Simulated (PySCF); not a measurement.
# TMS (C₄H₁₂Si): NMR shifts in solvents, part 2 of 2

PySCF 2.14.0. Atoms count from 0. The steps go on from the part before.

**8. Shielding tensors: wB97X/pcSseg-1 in benzene**

What the job is given:

```
{"job": {"kind": "nmr", "xc": "wB97X", "basis": "pcSseg-1", "solvent": "benzene", "pop": false}, "charge": 0, "multiplicity": 1}
C     -0.406572    -1.213421    -1.419378
Si    -0.001168    -0.000673    -0.001754
C      0.008130     1.785545    -0.675355
C     -1.319794    -0.154927     1.370252
C      1.716091    -0.415535     0.721562
H     -1.379676    -1.003559    -1.853159
H     -0.418731    -2.241638    -1.070248
H      0.327027    -1.147965    -2.217335
H      0.242457     2.501867     0.106393
H     -0.958122     2.057909    -1.089187
H      0.746490     1.907664    -1.462097
H     -2.312057     0.075313     0.994143
H     -1.350945    -1.160472     1.779082
H     -1.116988     0.525824     2.191677
H      1.746276    -1.426357     1.117085
H      2.493128    -0.336762    -0.032799
H      1.977455     0.259220     1.531210
```

Level: GIAO wB97X/pcSseg-1 NMR shielding, non-relativistic, IEF-PCM benzene.

Output:

```text
coarse grid: 13408 points
cycle   1  E = -449.0442935126  dE =  1.797e-01  |g| = 3.270e-01  |ddm| = 3.332e+00
cycle   2  E = -449.0657468976  dE = -2.145e-02  |g| = 1.872e-01  |ddm| = 3.934e-01
cycle   3  E = -449.0741323321  dE = -8.385e-03  |g| = 2.312e-02  |ddm| = 1.409e-01
cycle   4  E = -449.0743311300  dE = -1.988e-04  |g| = 1.740e-03  |ddm| = 4.622e-02
cycle   5  E = -449.0743324280  dE = -1.298e-06  |g| = 6.487e-04  |ddm| = 5.825e-03
final grid: 121224 points
cycle   6  E = -449.1108920541  dE = -1.120e-04  |g| = 3.132e-03  |ddm| = 2.626e-02
cycle   7  E = -449.1108944371  dE = -2.383e-06  |g| = 1.074e-03  |ddm| = 4.149e-03
cycle   8  E = -449.1108946604  dE = -2.233e-07  |g| = 3.861e-04  |ddm| = 1.141e-03
cycle   9  E = -449.1108947055  dE = -4.513e-08  |g| = 8.996e-05  |ddm| = 5.547e-04
cycle  10  E = -449.1108947080  dE = -2.514e-09  |g| = 1.637e-05  |ddm| = 1.380e-04
cycle  11  E = -449.1108947082  dE = -1.554e-10  |g| = 5.556e-06  |ddm| = 6.062e-05
converged SCF energy = -449.1108947082

GIAO shielding tensors (ppm)
atom      isotropic    diamagn.    paramagn.     s11        s22        s33       span
  0 C      190.032     254.907     -64.875    187.260    187.335    195.501      8.241
  1 Si     356.988     880.092    -523.104    356.687    356.960    357.317      0.630
  2 C      189.993     254.919     -64.926    187.192    187.298    195.490      8.299
  3 C      189.996     254.903     -64.907    187.213    187.267    195.508      8.295
  4 C      189.994     254.913     -64.919    187.182    187.296    195.505      8.323
  5 H       31.796      31.778       0.017     27.455     29.154     38.779     11.324
  6 H       31.793      31.774       0.019     27.449     29.147     38.784     11.335
  7 H       31.797      31.783       0.014     27.458     29.157     38.775     11.317
  8 H       31.800      31.799       0.001     27.462     29.162     38.777     11.316
  9 H       31.798      31.790       0.009     27.463     29.153     38.779     11.316
 10 H       31.801      31.795       0.006     27.464     29.159     38.781     11.317
 11 H       31.801      31.788       0.013     27.460     29.152     38.789     11.329
 12 H       31.797      31.784       0.012     27.458     29.149     38.783     11.325
 13 H       31.798      31.797       0.001     27.464     29.164     38.766     11.302
 14 H       31.799      31.793       0.006     27.465     29.151     38.781     11.317
 15 H       31.800      31.792       0.008     27.460     29.155     38.786     11.325
 16 H       31.802      31.803      -0.002     27.466     29.165     38.774     11.309
```

Wall time 15 s (1 thread, shared host).

Key values: δ C0 0.0, Si1 0.0, H5 0.00 ppm (means over like atoms).

**9. Shielding tensors: X3LYP/pcSseg-1 in benzene**

Settings changed since step 8:

```diff
@@ -1,2 +1,2 @@
-{"job": {"kind": "nmr", "xc": "wB97X", "basis": "pcSseg-1", "solvent": "benzene", "pop": false}, "charge": 0, "multiplicity": 1}
+{"job": {"kind": "nmr", "xc": "X3LYP", "basis": "pcSseg-1", "solvent": "benzene", "pop": false}, "charge": 0, "multiplicity": 1}
 C     -0.406572    -1.213421    -1.419378
```

Level: GIAO X3LYP/pcSseg-1 NMR shielding, non-relativistic, IEF-PCM benzene.

Output:

```text
coarse grid: 13408 points
cycle   1  E = -448.9053190286  dE =  1.232e-02  |g| = 6.494e-01  |ddm| = 3.440e+00
cycle   2  E = -448.8703843850  dE =  3.493e-02  |g| = 7.374e-01  |ddm| = 1.091e+00
cycle   3  E = -449.0133115952  dE = -1.429e-01  |g| = 1.275e-02  |ddm| = 6.121e-01
cycle   4  E = -449.0133453730  dE = -3.378e-05  |g| = 8.832e-03  |ddm| = 3.036e-02
cycle   5  E = -449.0133670100  dE = -2.164e-05  |g| = 3.129e-04  |ddm| = 1.137e-02
cycle   6  E = -449.0133670297  dE = -1.967e-08  |g| = 7.814e-05  |ddm| = 5.241e-04
final grid: 121224 points
cycle   7  E = -449.0495698301  dE = -2.539e-05  |g| = 6.905e-03  |ddm| = 1.746e-02
cycle   8  E = -449.0495656422  dE =  4.188e-06  |g| = 7.997e-03  |ddm| = 1.215e-02
cycle   9  E = -449.0495820229  dE = -1.638e-05  |g| = 2.192e-04  |ddm| = 6.384e-03
cycle  10  E = -449.0495820281  dE = -5.227e-09  |g| = 6.184e-05  |ddm| = 2.258e-04
cycle  11  E = -449.0495820288  dE = -7.491e-10  |g| = 1.635e-05  |ddm| = 9.184e-05
converged SCF energy = -449.0495820288

GIAO shielding tensors (ppm)
atom      isotropic    diamagn.    paramagn.     s11        s22        s33       span
  0 C      182.591     253.127     -70.536    179.190    179.279    189.304     10.115
  1 Si     335.168     880.455    -545.287    334.850    335.146    335.506      0.655
  2 C      182.554     253.141     -70.587    179.125    179.238    189.298     10.173
  3 C      182.558     253.126     -70.568    179.156    179.202    189.315     10.160
  4 C      182.556     253.133     -70.577    179.115    179.240    189.312     10.197
  5 H       31.798      31.674       0.124     27.717     29.298     38.380     10.664
  6 H       31.796      31.671       0.125     27.712     29.291     38.385     10.674
  7 H       31.800      31.680       0.120     27.720     29.302     38.376     10.656
  8 H       31.803      31.695       0.108     27.724     29.305     38.379     10.656
  9 H       31.801      31.686       0.115     27.725     29.297     38.381     10.655
 10 H       31.804      31.691       0.113     27.726     29.303     38.382     10.656
 11 H       31.803      31.684       0.119     27.723     29.296     38.391     10.668
 12 H       31.800      31.682       0.118     27.721     29.294     38.385     10.664
 13 H       31.800      31.692       0.107     27.725     29.307     38.368     10.642
 14 H       31.802      31.689       0.113     27.727     29.295     38.383     10.656
 15 H       31.803      31.689       0.114     27.723     29.299     38.386     10.663
 16 H       31.804      31.698       0.106     27.728     29.308     38.377     10.649
```

It took 11 s on 1 thread, shared host.

Key values: δ C0 0.0, Si1 0.0, H5 0.00 ppm (means over like atoms).

**10. Nuclear shieldings: PW91/pcSseg-1 in benzene**

Settings changed since step 9:

```diff
@@ -1,2 +1,2 @@
-{"job": {"kind": "nmr", "xc": "X3LYP", "basis": "pcSseg-1", "solvent": "benzene", "pop": false}, "charge": 0, "multiplicity": 1}
+{"job": {"kind": "nmr", "xc": "PW91", "basis": "pcSseg-1", "solvent": "benzene", "pop": false}, "charge": 0, "multiplicity": 1}
 C     -0.406572    -1.213421    -1.419378
```

With the program's defaults for keys left out, this is: GIAO PW91/pcSseg-1 NMR shielding, non-relativistic, IEF-PCM benzene.

Output:

```text
coarse grid: 13408 points
cycle   1  E = -448.8250275859  dE = -1.850e-02  |g| = 8.491e-01  |ddm| = 3.518e+00
cycle   2  E = -448.5859535261  dE =  2.391e-01  |g| = 1.236e+00  |ddm| = 1.882e+00
cycle   3  E = -449.0135728130  dE = -4.276e-01  |g| = 3.092e-02  |ddm| = 1.239e+00
cycle   4  E = -449.0137562347  dE = -1.834e-04  |g| = 2.025e-02  |ddm| = 6.513e-02
cycle   5  E = -449.0138775777  dE = -1.213e-04  |g| = 1.064e-03  |ddm| = 2.684e-02
cycle   6  E = -449.0138776370  dE = -5.931e-08  |g| = 3.046e-04  |ddm| = 7.868e-04
final grid: 121224 points
cycle   7  E = -449.0550705654  dE = -3.009e-05  |g| = 1.159e-02  |ddm| = 2.730e-02
cycle   8  E = -449.0550265810  dE =  4.398e-05  |g| = 1.740e-02  |ddm| = 2.381e-02
cycle   9  E = -449.0551049348  dE = -7.835e-05  |g| = 3.652e-04  |ddm| = 1.455e-02
cycle  10  E = -449.0551049500  dE = -1.518e-08  |g| = 9.117e-05  |ddm| = 3.594e-04
cycle  11  E = -449.0551049520  dE = -2.010e-09  |g| = 2.975e-05  |ddm| = 1.498e-04
cycle  12  E = -449.0551049522  dE = -2.268e-10  |g| = 1.012e-05  |ddm| = 3.619e-05
converged SCF energy = -449.0551049522

GIAO shielding tensors (ppm)
atom      isotropic    diamagn.    paramagn.     s11        s22        s33       span
  0 C      181.898     253.248     -71.350    178.254    178.344    189.098     10.844
  1 Si     327.752     881.832    -554.080    327.425    327.735    328.095      0.670
  2 C      181.862     253.260     -71.398    178.189    178.305    189.091     10.902
  3 C      181.869     253.245     -71.377    178.223    178.272    189.110     10.887
  4 C      181.866     253.252     -71.386    178.181    178.310    189.106     10.926
  5 H       31.639      31.524       0.115     27.596     29.154     38.166     10.570
  6 H       31.636      31.521       0.116     27.591     29.147     38.171     10.581
  7 H       31.640      31.529       0.112     27.600     29.158     38.163     10.563
  8 H       31.643      31.544       0.100     27.603     29.161     38.166     10.563
  9 H       31.641      31.535       0.106     27.605     29.153     38.167     10.562
 10 H       31.644      31.540       0.104     27.606     29.159     38.168     10.563
 11 H       31.644      31.533       0.111     27.602     29.152     38.177     10.575
 12 H       31.640      31.531       0.109     27.600     29.150     38.172     10.572
 13 H       31.641      31.541       0.100     27.605     29.163     38.154     10.549
 14 H       31.642      31.538       0.104     27.606     29.151     38.169     10.563
 15 H       31.643      31.537       0.106     27.602     29.155     38.173     10.571
 16 H       31.645      31.547       0.098     27.607     29.164     38.163     10.556
```

Wall time 10 s (1 thread, shared host).

In short: δ C0 0.0, Si1 0.0, H5 0.00 ppm (means over like atoms).

**11. Shielding tensors: HF/pcSseg-1 in chloroform**

Settings changed since step 10:

```diff
@@ -1,2 +1,2 @@
-{"job": {"kind": "nmr", "xc": "PW91", "basis": "pcSseg-1", "solvent": "benzene", "pop": false}, "charge": 0, "multiplicity": 1}
+{"job": {"kind": "nmr", "xc": "HF", "basis": "pcSseg-1", "solvent": "chloroform", "pop": false}, "charge": 0, "multiplicity": 1}
 C     -0.406572    -1.213421    -1.419378
```

With the program's defaults for keys left out, this is: GIAO HF/pcSseg-1 NMR shielding, non-relativistic, IEF-PCM chloroform.

Output:

```text
final grid: 121224 points
cycle   1  E = -447.3432793802  dE =  3.443e-01  |g| = 3.428e-01  |ddm| = 3.247e+00
cycle   2  E = -447.3870492327  dE = -4.377e-02  |g| = 8.521e-02  |ddm| = 4.361e-01
cycle   3  E = -447.3904609632  dE = -3.412e-03  |g| = 1.356e-02  |ddm| = 1.575e-01
cycle   4  E = -447.3905221034  dE = -6.114e-05  |g| = 3.133e-03  |ddm| = 1.877e-02
cycle   5  E = -447.3905270907  dE = -4.987e-06  |g| = 7.781e-04  |ddm| = 6.531e-03
cycle   6  E = -447.3905273844  dE = -2.937e-07  |g| = 2.044e-04  |ddm| = 1.336e-03
cycle   7  E = -447.3905274106  dE = -2.617e-08  |g| = 2.528e-05  |ddm| = 5.201e-04
cycle   8  E = -447.3905274110  dE = -4.407e-10  |g| = 5.312e-06  |ddm| = 6.899e-05
converged SCF energy = -447.3905274110

GIAO shielding tensors (ppm)
atom      isotropic    diamagn.    paramagn.     s11        s22        s33       span
  0 C      194.025     254.950     -60.925    191.969    192.042    198.063      6.095
  1 Si     393.175     876.471    -483.295    392.884    393.140    393.502      0.618
  2 C      193.991     254.965     -60.974    191.912    192.004    198.057      6.145
  3 C      193.992     254.949     -60.958    191.930    191.974    198.072      6.142
  4 C      193.991     254.959     -60.968    191.901    192.001    198.070      6.169
  5 H       32.135      32.098       0.036     27.579     29.375     39.449     11.870
  6 H       32.132      32.094       0.038     27.574     29.368     39.454     11.880
  7 H       32.135      32.103       0.032     27.583     29.379     39.445     11.862
  8 H       32.139      32.120       0.019     27.587     29.384     39.447     11.860
  9 H       32.137      32.110       0.027     27.588     29.373     39.450     11.862
 10 H       32.140      32.116       0.025     27.590     29.381     39.451     11.862
 11 H       32.140      32.109       0.031     27.586     29.374     39.460     11.873
 12 H       32.136      32.105       0.030     27.584     29.371     39.453     11.870
 13 H       32.137      32.117       0.019     27.589     29.385     39.436     11.848
 14 H       32.138      32.113       0.025     27.590     29.372     39.452     11.863
 15 H       32.140      32.114       0.026     27.586     29.378     39.455     11.869
 16 H       32.141      32.124       0.017     27.591     29.387     39.444     11.854
```

Run time: 5.9 s. Hardware: 1 thread, shared host.

In short: δ C0 0.0, Si1 0.0, H5 0.00 ppm (means over like atoms).

**12. Shielding tensors: LDA/pcSseg-1 in chloroform**

Settings changed since step 11:

```diff
@@ -1,2 +1,2 @@
-{"job": {"kind": "nmr", "xc": "HF", "basis": "pcSseg-1", "solvent": "chloroform", "pop": false}, "charge": 0, "multiplicity": 1}
+{"job": {"kind": "nmr", "xc": "LDA", "basis": "pcSseg-1", "solvent": "chloroform", "pop": false}, "charge": 0, "multiplicity": 1}
 C     -0.406572    -1.213421    -1.419378
```

With the program's defaults for keys left out, this is: GIAO LDA/pcSseg-1 NMR shielding, non-relativistic, IEF-PCM chloroform.

Output:

```text
coarse grid: 13408 points
cycle   1  E = -446.2139943165  dE = -1.531e-02  |g| = 8.787e-01  |ddm| = 3.517e+00
cycle   2  E = -445.9469119144  dE =  2.671e-01  |g| = 1.300e+00  |ddm| = 1.841e+00
cycle   3  E = -446.4123271466  dE = -4.654e-01  |g| = 3.036e-02  |ddm| = 1.218e+00
cycle   4  E = -446.4125583903  dE = -2.312e-04  |g| = 1.380e-02  |ddm| = 5.165e-02
cycle   5  E = -446.4126088864  dE = -5.050e-05  |g| = 9.873e-04  |ddm| = 1.850e-02
cycle   6  E = -446.4126091501  dE = -2.637e-07  |g| = 2.183e-04  |ddm| = 1.359e-03
final grid: 121224 points
cycle   7  E = -446.4556449512  dE = -3.208e-05  |g| = 5.613e-03  |ddm| = 2.073e-02
cycle   8  E = -446.4556339746  dE =  1.098e-05  |g| = 8.625e-03  |ddm| = 1.134e-02
cycle   9  E = -446.4556530285  dE = -1.905e-05  |g| = 2.765e-04  |ddm| = 6.928e-03
cycle  10  E = -446.4556530417  dE = -1.320e-08  |g| = 8.892e-05  |ddm| = 3.664e-04
cycle  11  E = -446.4556530436  dE = -1.894e-09  |g| = 2.282e-05  |ddm| = 1.221e-04
cycle  12  E = -446.4556530437  dE = -1.156e-10  |g| = 9.163e-06  |ddm| = 2.586e-05
converged SCF energy = -446.4556530437

GIAO shielding tensors (ppm)
atom      isotropic    diamagn.    paramagn.     s11        s22        s33       span
  0 C      184.066     254.418     -70.352    179.733    179.826    192.639     12.906
  1 Si     314.057     882.068    -568.010    313.708    314.041    314.422      0.714
  2 C      184.022     254.428     -70.406    179.657    179.783    192.628     12.971
  3 C      184.030     254.415     -70.384    179.693    179.749    192.650     12.957
  4 C      184.028     254.423     -70.396    179.650    179.785    192.647     12.997
  5 H       31.248      31.105       0.143     26.981     28.669     38.094     11.113
  6 H       31.246      31.101       0.144     26.976     28.662     38.100     11.123
  7 H       31.249      31.109       0.139     26.985     28.672     38.090     11.105
  8 H       31.253      31.125       0.128     26.989     28.677     38.093     11.104
  9 H       31.250      31.116       0.134     26.990     28.667     38.094     11.103
 10 H       31.254      31.121       0.133     26.992     28.674     38.096     11.104
 11 H       31.253      31.114       0.138     26.987     28.666     38.105     11.118
 12 H       31.250      31.112       0.138     26.986     28.665     38.099     11.113
 13 H       31.250      31.122       0.128     26.991     28.678     38.081     11.089
 14 H       31.251      31.119       0.133     26.992     28.666     38.097     11.105
 15 H       31.253      31.119       0.134     26.988     28.670     38.100     11.112
 16 H       31.254      31.128       0.126     26.993     28.679     38.090     11.097
```

Wall time 7.1 s (1 thread, shared host).

In short: δ C0 0.0, Si1 0.0, H5 0.00 ppm (means over like atoms).

**13. Nuclear shieldings: PBE/pcSseg-1 in chloroform**

Settings changed since step 12:

```diff
@@ -1,2 +1,2 @@
-{"job": {"kind": "nmr", "xc": "LDA", "basis": "pcSseg-1", "solvent": "chloroform", "pop": false}, "charge": 0, "multiplicity": 1}
+{"job": {"kind": "nmr", "xc": "PBE", "basis": "pcSseg-1", "solvent": "chloroform", "pop": false}, "charge": 0, "multiplicity": 1}
 C     -0.406572    -1.213421    -1.419378
```

Method: GIAO PBE/pcSseg-1 NMR shielding, non-relativistic, IEF-PCM chloroform.

Output:

```text
coarse grid: 13408 points
cycle   1  E = -448.5423683833  dE = -2.342e-02  |g| = 8.389e-01  |ddm| = 3.514e+00
cycle   2  E = -448.3207194589  dE =  2.216e-01  |g| = 1.209e+00  |ddm| = 1.778e+00
cycle   3  E = -448.7255879752  dE = -4.049e-01  |g| = 2.735e-02  |ddm| = 1.154e+00
cycle   4  E = -448.7257433027  dE = -1.553e-04  |g| = 1.638e-02  |ddm| = 5.394e-02
cycle   5  E = -448.7258225226  dE = -7.922e-05  |g| = 7.916e-04  |ddm| = 2.176e-02
cycle   6  E = -448.7258225554  dE = -3.277e-08  |g| = 2.892e-04  |ddm| = 7.653e-04
final grid: 121224 points
cycle   7  E = -448.7656225466  dE = -1.779e-05  |g| = 1.492e-02  |ddm| = 2.892e-02
cycle   8  E = -448.7655519554  dE =  7.059e-05  |g| = 2.224e-02  |ddm| = 3.005e-02
cycle   9  E = -448.7656793490  dE = -1.274e-04  |g| = 5.451e-04  |ddm| = 1.806e-02
cycle  10  E = -448.7656793761  dE = -2.706e-08  |g| = 1.019e-04  |ddm| = 4.712e-04
cycle  11  E = -448.7656793789  dE = -2.768e-09  |g| = 2.895e-05  |ddm| = 1.656e-04
cycle  12  E = -448.7656793791  dE = -2.103e-10  |g| = 1.157e-05  |ddm| = 3.519e-05
converged SCF energy = -448.7656793791

GIAO shielding tensors (ppm)
atom      isotropic    diamagn.    paramagn.     s11        s22        s33       span
  0 C      183.301     253.651     -70.350    179.664    179.752    190.489     10.825
  1 Si     330.365     881.682    -551.317    330.039    330.347    330.709      0.671
  2 C      183.266     253.662     -70.396    179.599    179.714    190.483     10.884
  3 C      183.272     253.648     -70.376    179.632    179.680    190.503     10.870
  4 C      183.270     253.655     -70.385    179.592    179.718    190.500     10.909
  5 H       31.619      31.541       0.078     27.521     29.117     38.219     10.699
  6 H       31.617      31.537       0.079     27.516     29.110     38.225     10.709
  7 H       31.620      31.545       0.075     27.524     29.120     38.215     10.692
  8 H       31.624      31.561       0.063     27.528     29.124     38.219     10.691
  9 H       31.621      31.552       0.070     27.529     29.115     38.220     10.690
 10 H       31.625      31.557       0.068     27.531     29.122     38.222     10.691
 11 H       31.624      31.550       0.074     27.527     29.114     38.230     10.704
 12 H       31.621      31.548       0.073     27.525     29.113     38.225     10.699
 13 H       31.621      31.558       0.063     27.530     29.126     38.207     10.677
 14 H       31.623      31.555       0.068     27.531     29.114     38.223     10.691
 15 H       31.623      31.554       0.069     27.527     29.118     38.226     10.699
 16 H       31.625      31.564       0.061     27.532     29.127     38.216     10.684
```

Wall time 10 s (1 thread, shared host).

Key values: δ C0 0.0, Si1 0.0, H5 0.00 ppm (means over like atoms).

**14. Side by side: NMR shifts**

Isotropic shieldings (ppm), means over like atoms, with basis size and wall time:

```
                        run     C0     H5    Si1  functions   time
wB97X-D/pcSseg-1 in benzene  187.5  31.82  350.6        152   15 s
LC-wPBE/pcSseg-1 in benzene  191.4  31.77  356.7        152   14 s
  HSE06/pcSseg-1 in benzene  186.6  31.71  346.3        152   16 s
 revPBE/pcSseg-1 in benzene  183.1  31.76  336.3        152   10 s
   OLYP/pcSseg-1 in benzene  183.7  31.73  344.5        152   10 s
HCTH407/pcSseg-1 in benzene  184.0  31.66  343.3        152   10 s
  wB97X/pcSseg-1 in benzene  190.0  31.80  357.0        152   15 s
  X3LYP/pcSseg-1 in benzene  182.6  31.80  335.2        152   11 s
   PW91/pcSseg-1 in benzene  181.9  31.64  327.8        152   10 s
  HF/pcSseg-1 in chloroform  194.0  32.14  393.2        152  5.9 s
 LDA/pcSseg-1 in chloroform  184.0  31.25  314.1        152  7.1 s
 PBE/pcSseg-1 in chloroform  183.3  31.62  330.4        152   10 s
```

**15. Outcome**

This closing draws on all 2 parts.

```
                                                                              quantity                             value
shieldings of C, H, Si (wB97X-D/pcSseg-1, benzene, a mean where the table joins atoms)  C0 187.5, H5 31.8, Si1 350.6 ppm
                                                         range of the shielding of Si1                314.1 to 393.2 ppm
```

**Reading.** Across the 12 runs the shielding of Si1 moves most, between 314.1 (LDA/pcSseg-1 in chloroform) and 393.2 ppm (HF/pcSseg-1 in chloroform).
